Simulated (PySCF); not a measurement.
**C2H9BSi (SMILES CB(C)[SiH3]): MP2/ma-def2-SVP**

Aim: the vertical singlet–triplet gap of C2H9BSi at MP2/ma-def2-SVP, from 2 runs. The job is set up through a Python script.

The calculation is run with PySCF 2.14.0.

## 1. The molecule

C2H9BSi: 13 atoms, total charge 0, spin state singlet. As SMILES, `CB(C)[SiH3]`. Geometry: relaxed at PBE0-D4/def2-TZVP.

Bond lengths: C1–B2 1.561 Å, B2–C3 1.560 Å, B2–Si4 2.032 Å, C1–H5 1.092 Å, C1–H6 1.103 Å, C1–H7 1.094 Å, C3–H8 1.093 Å, C3–H9 1.103 Å, C3–H10 1.094 Å, Si4–H11 1.495 Å, Si4–H12 1.491 Å, Si4–H13 1.493 Å. Some angles: C1–B2–C3 120.7°, C1–B2–Si4 118.6°, C3–B2–Si4 120.7°, B2–C1–H5 115.9°, B2–C1–H6 104.3°, B2–C1–H7 114.1°, B2–C3–H8 114.8°, B2–C3–H9 105.1°, B2–C3–H10 114.5°, B2–Si4–H11 108.5°.

## 2. The energy at MP2/ma-def2-SVP

Input file calc.py:

```python
# CB(C)[SiH3]
from pyscf import gto, mp

mol = gto.M(
    atom='''
C     -0.035800     1.487700    -0.699500
B      0.102500     0.139100     0.073900
C      1.138500    -0.012500     1.231000
Si    -1.064600    -1.427100    -0.484900
H     -0.401900     1.413200    -1.725700
H     -0.812900     2.041300    -0.145800
H      0.860900     2.113600    -0.669500
H      0.817500    -0.659500     2.050800
H      2.001800    -0.527900     0.778300
H      1.515800     0.933400     1.629800
H     -0.475500    -2.042000    -1.713900
H     -1.181600    -2.506300     0.537400
H     -2.444300    -0.987800    -0.847000
''',
    basis='ma-def2-svp',
    charge=0,
    max_memory=1860,
    verbose=4,
)

mf = mol.RHF()
mf.conv_tol = 1e-10
mf.kernel()
if not mf.converged:
    mf = mf.newton().run(mf.mo_coeff, mf.mo_occ)

pt = mp.MP2(mf, frozen=8).run()
e_final = pt.e_tot
print('E = %.10f Eh' % e_final)
```

Run with:

```
$ OMP_NUM_THREADS=1 python calc.py
```

Output:

```text
PySCF version 2.14.0

[INPUT] num. atoms = 13
[INPUT] num. electrons = 40
[INPUT] charge = 0
[INPUT] spin (= nelec alpha-beta = 2S) = 0
[INPUT] symmetry False subgroup None
[INPUT] Mole.unit = angstrom
[INPUT] Symbol           X                Y                Z      unit          X                Y                Z       unit  Magmom
[INPUT]  1 C     -0.035800000000   1.487700000000  -0.699500000000 AA   -0.067652195259   2.811345555515  -1.321863424133 Bohr   0.0
[INPUT]  2 B      0.102500000000   0.139100000000   0.073900000000 AA    0.193696927768   0.262860903927   0.139650760605 Bohr   0.0
[INPUT]  3 C      1.138500000000  -0.012500000000   1.231000000000 AA    2.151453192817  -0.023621576557   2.326252859340 Bohr   0.0
[INPUT]  4 Si    -1.064600000000  -1.427100000000  -0.484900000000 AA   -2.011802432212  -2.696828152367  -0.916328197802 Bohr   0.0
[INPUT]  5 H     -0.401900000000   1.413200000000  -1.725700000000 AA   -0.759480929463   2.670560959235  -3.261100373162 Bohr   0.0
[INPUT]  6 H     -0.812900000000   2.041300000000  -0.145800000000 AA   -1.536158366659   3.857497938075  -0.275522068962 Bohr   0.0
[INPUT]  7 H      0.860900000000   2.113600000000  -0.669500000000 AA    1.626865220638   3.994125136881  -1.265171640396 Bohr   0.0
[INPUT]  8 H      0.817500000000  -0.659500000000   2.050800000000 AA    1.544851106832  -1.246274379151   3.875450336258 Bohr   0.0
[INPUT]  9 H      2.001800000000  -0.527900000000   0.778300000000 AA    3.782853756154  -0.997586421158   1.470773842749 Bohr   0.0
[INPUT] 10 H      1.515800000000   0.933400000000   1.629800000000 AA    2.864446859616   1.763870364669   3.079875637816 Bohr   0.0
[INPUT] 11 H     -0.475500000000  -2.042000000000  -1.713900000000 AA   -0.898564772231  -3.858820746362  -3.238801604892 Bohr   0.0
[INPUT] 12 H     -1.181600000000  -2.506300000000   0.537400000000 AA   -2.232900388786  -4.736220585997   1.015538819341 Bohr   0.0
[INPUT] 13 H     -2.444300000000  -0.987800000000  -0.847000000000 AA   -4.619057566274  -1.866671465845  -1.600598027507 Bohr   0.0

nuclear repulsion = 145.883524440941
number of shells = 52
number of NR pGTOs = 160
number of NR cGTOs = 94
basis = ma-def2-svp
ecp = {}

******** <class 'pyscf.scf.hf.RHF'> ********
method = RHF
initial guess = minao
damping factor = 0
level_shift factor = 0
DIIS = <class 'pyscf.scf.diis.CDIIS'>
diis_start_cycle = 1
diis_space = 8
diis_damp = 0
SCF conv_tol = 1e-10
SCF conv_tol_grad = None
SCF max_cycles = 50
direct_scf = True
direct_scf_tol = 1e-13
Set gradient conv threshold to 1e-05
Initial guess from minao.
init E= -394.533974539685
  HOMO = -0.257208806886551  LUMO = 0.0016347906736387  gap/eV = 7.04349
cycle= 1 E= -394.343540085046  delta_E= 0.19  |g|= 0.316  |ddm|= 3.21
  HOMO = -0.393236628941489  LUMO = 0.0394708574407314  gap/eV = 11.77457
cycle= 2 E= -394.390236880389  delta_E= -0.0467  |g|= 0.0848  |ddm|= 0.617
  HOMO = -0.381577527273644  LUMO = 0.0415990342622994  gap/eV = 11.51522
cycle= 3 E= -394.394650670207  delta_E= -0.00441  |g|= 0.0157  |ddm|= 0.248
  HOMO = -0.389268290556117  LUMO = 0.0414082600736947  gap/eV = 11.71931
cycle= 4 E= -394.394790021476  delta_E= -0.000139  |g|= 0.00403  |ddm|= 0.0494
  HOMO = -0.389162414922048  LUMO = 0.041422537900051  gap/eV = 11.71681
cycle= 5 E= -394.3948025106  delta_E= -1.25e-05  |g|= 0.000928  |ddm|= 0.0165
  HOMO = -0.389103347152418  LUMO = 0.0414344944478837  gap/eV = 11.71553
cycle= 6 E= -394.394803316425  delta_E= -8.06e-07  |g|= 0.000239  |ddm|= 0.00398
  HOMO = -0.389161880801813  LUMO = 0.0414318588834881  gap/eV = 11.71705
cycle= 7 E= -394.394803360126  delta_E= -4.37e-08  |g|= 6.08e-05  |ddm|= 0.001
  HOMO = -0.389147652481616  LUMO = 0.0414326466524804  gap/eV = 11.71669
cycle= 8 E= -394.394803362476  delta_E= -2.35e-09  |g|= 1.69e-05  |ddm|= 0.000208
  HOMO = -0.389149330754986  LUMO = 0.0414324637320207  gap/eV = 11.71673
cycle= 9 E= -394.394803362718  delta_E= -2.41e-10  |g|= 5.53e-06  |ddm|= 6.23e-05
  HOMO = -0.38914914825649  LUMO = 0.0414325657901409  gap/eV = 11.71673
cycle= 10 E= -394.394803362752  delta_E= -3.43e-11  |g|= 1.4e-06  |ddm|= 2.34e-05
  HOMO = -0.389149224634562  LUMO = 0.0414325609862622  gap/eV = 11.71673
Extra cycle  E= -394.394803362755  delta_E= -2.96e-12  |g|= 7.99e-07  |ddm|= 3.25e-06
converged SCF energy = -394.394803362755

******** <class 'pyscf.mp.mp2.RMP2'> ********
nocc = 12, nmo = 86
frozen orbitals 8
E(RMP2) = -394.81000522995  E_corr = -0.415201867194794
E(SCS-RMP2) = -394.816175777297  E_corr = -0.421372414541612
E_corr(same-spin) = -0.0886959531832399
E_corr(oppo-spin) = -0.326505914011554
E = -394.8100052299 Eh
```

Wall time 2.6 s (1 thread of Arm Neoverse V1, shared host); peak memory 0.23 GiB.

## 3. The triplet, same level

Input file input.py:

```python
from pyscf import gto, scf, mp

system = gto.Mole()
system.atom = '''
C     -0.067652     2.811346    -1.321863
B      0.193697     0.262861     0.139651
C      2.151453    -0.023622     2.326253
Si    -2.011802    -2.696828    -0.916328
H     -0.759481     2.670561    -3.261100
H     -1.536158     3.857498    -0.275522
H      1.626865     3.994125    -1.265172
H      1.544851    -1.246274     3.875450
H      3.782854    -0.997586     1.470774
H      2.864447     1.763870     3.079876
H     -0.898565    -3.858821    -3.238802
H     -2.232900    -4.736221     1.015539
H     -4.619058    -1.866671    -1.600598
'''
system.charge = 0
system.verbose = 4
system.max_memory = 1860
system.basis = 'ma-def2-svp'
system.spin = 2
system.unit = 'bohr'
system.build()

mf = scf.UHF(system)
mf.conv_tol = 1e-10
mf.kernel()
if not mf.converged:
    mf = mf.newton().run(mf.mo_coeff, mf.mo_occ)

pt = mp.MP2(mf, frozen=8).run()
etot = pt.e_tot
print(f'total energy: {etot:.8f} hartree')
```

Run with:

```
$ OMP_NUM_THREADS=1 python input.py
```

Output:

```text
PySCF version 2.14.0

[... 48 lines left out ...]
WARN: HOMO 0.00163475600061203 >= LUMO -0.25720883360008
[... 62 lines left out ...]
converged SCF energy = -394.249382187869  <S^2> = 2.0106821  2S+1 = 3.007113
[... 1 line left out ...]
******** <class 'pyscf.mp.ump2.UMP2'> ********
nocc = (np.int64(13), np.int64(11)), nmo = (86, 86)
frozen orbitals 8
E(UMP2) = -394.657257282956  E_corr = -0.407875095087451
E(SCS-UMP2) = -394.659243767555  E_corr = -0.409861579686398
E_corr(same-spin) = -0.0918329243290875
E_corr(oppo-spin) = -0.316042170758363
total energy: -394.65725728 hartree
```

Run time: 4.5 s. Hardware: 1 thread of Arm Neoverse V1, shared host; peak memory 0.23 GiB.

## 4. Summary of results

Level: MP2/ma-def2-SVP, 8 core orbitals frozen.

| quantity | value |
| --- | --- |
| singlet: total energy | -394.81001 Eh |
| singlet: dipole moment (Hartree–Fock density) | 1.29 D |
| singlet: HOMO energy (Hartree–Fock orbitals) | -10.59 eV |
| singlet: LUMO energy (Hartree–Fock orbitals) | 1.13 eV |
| singlet: HOMO–LUMO gap (Hartree–Fock orbitals) | 11.72 eV |
| singlet: correlation energy (8 core orbitals frozen) | -415.2 mEh |
| triplet: total energy | -394.65726 Eh |
| triplet: dipole moment (Hartree–Fock density) | 1.12 D |
| triplet: HOMO energy (Hartree–Fock orbitals) (highest over α and β) | -6.45 eV |
| triplet: LUMO energy (Hartree–Fock orbitals) (lowest over α and β) | -1.27 eV |
| triplet: correlation energy (8 core orbitals frozen) | -407.9 mEh |
| triplet: ⟨S²⟩ of the reference determinant | 2.011 |
| vertical energy of the triplet above the singlet | 4.156 eV |

What this shows: At this shape the triplet lies 4.16 eV (401 kJ/mol) above the singlet.
